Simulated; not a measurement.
# SiH₃F₃ (built from SMILES F[SiH](F)F.[H][H]): search for a transition state

Wanted: the transition state of a four-centre ligand exchange (form Si1–H7, F2–H6 and break Si1–F2, H6–H7). The guess is relaxed with those distances held, a saddle search follows, and vibrations and two downhill relaxations check it.

Computed with an electronic-structure code, Gaussian basis. Level: PBE0-D4, def2-SVP first, then def2-TZVP.

129 further runs of the same task are left out: 1 that didn't finish, 128 set aside as unsound or not needed.

### 1 The starting structure

The guess: 7 atoms, charge 0, spin multiplicity 1.

Atoms are counted from 1 here; the program's logs count them from 0.

Bond lengths: Si1–F3 1.603 Å, Si1–F4 1.579 Å, Si1–H5 1.427 Å. Angles: F3–Si1–F4 101.0°, F3–Si1–H5 104.3°, F4–Si1–H5 120.4°.

As a file:

```xyz
7

Si   -0.18150    0.40500   -0.28650
F     1.40170   -0.31560    0.70010
F    -1.55350    0.34420   -1.11390
F    -0.67240    1.05950    1.06450
H     0.71680    1.10660   -1.14500
H     0.57960   -1.19590    0.59310
H    -0.29070   -1.40380    0.18770
```

Distances that are to change: Si1–H7 1.87 Å, F2–H6 1.21 Å, Si1–F2 2.00 Å, H6–H7 0.98 Å.

### 2 Constrained relaxation of the guess

File hold/in.yaml:

```yaml
crystal:
  periodic: [false, false, false]
  atoms:
    - {symbol: Si, position_ang: [-0.181500, 0.405000, -0.286500]}
    - {symbol: F, position_ang: [1.401700, -0.315600, 0.700100]}
    - {symbol: F, position_ang: [-1.553500, 0.344200, -1.113900]}
    - {symbol: F, position_ang: [-0.672400, 1.059500, 1.064500]}
    - {symbol: H, position_ang: [0.716800, 1.106600, -1.145000]}
    - {symbol: H, position_ang: [0.579600, -1.195900, 0.593100]}
    - {symbol: H, position_ang: [-0.290700, -1.403800, 0.187700]}
basis:
  gaussian: {orbitals: def2-SVP}
hamiltonian: {xc: pbe0, dispersion: d4}
relax: {f_tol: 0.08, max_steps: 120, escape_saddle: false, constraints: [{distance: [0, 6]}, {distance: [1, 5]}, {distance: [0, 1]}, {distance: [5, 6]}]}
```

Command:

```bash
$ dft run in.yaml --threads 2 --pin off --events-out ev --progress --plain --max-ram 4352MiB
```

The runs that follow: Force constants to start from; Saddle search in the small basis; Saddle search in triple zeta; Checking the order of the point; Relaxing after a step of 0.30 Å one way along the mode; Relaxing after a step of 0.30 Å the other way along the mode.

Before running it: what results should come out? Wanted: imaginary mode; barrier from the start side; barrier from the end side; energy of the step; pairs that change; zero-point energy at the saddle.

As calculated:

| quantity | value |
| --- | --- |
| imaginary mode | 1032i cm⁻¹ |
| barrier from the start side | 2.509 eV |
| barrier from the end side | 1.237 eV |
| energy of the step | +1.272 eV |
| pairs that change | Si1–H7 formed, F2–H6 formed, Si1–F2 broken, H6–H7 broken |
| zero-point energy at the saddle | 0.883 eV |

The point has a single imaginary mode (1032i cm⁻¹), as a transition state must. The two relaxations end on the structures that were planned. At PBE0-D4/def2-TZVP the electronic barrier is 2.509 eV, about 98 kT at 298 K, and the step runs 1.272 eV uphill. With so stiff a mode tunnelling counts: Wigner's rough correction is a factor of 2.0 at 298 K. A step off the saddle overshot and began above it in energy, so the link to its end is likely but not proven. The ends are the nearest minima, not always the lowest complexes.

Timing: 136 of the runs behind this (inputs of 2 to 7 atoms) took 0.1 to 83 s of wall time each (median 1.9 s), on 2 threads (processor not recorded). For example: PBE0-D4/def2-TZVP relaxation (4 runs, 2 to 5 atoms), 0.15 to 6.5 s each; PBE0-D4/def2-SVP (2 runs, 7 atoms), 5.5 to 30 s each; PBE0-D4/def2-TZVP vibrational analysis (7 runs, 2 to 7 atoms), 0.2 to 64 s each; PBE0-D4/def2-TZVP (2 runs, 7 atoms), 51 to 83 s each. Each time covers all that its run computed. The program was a development build.
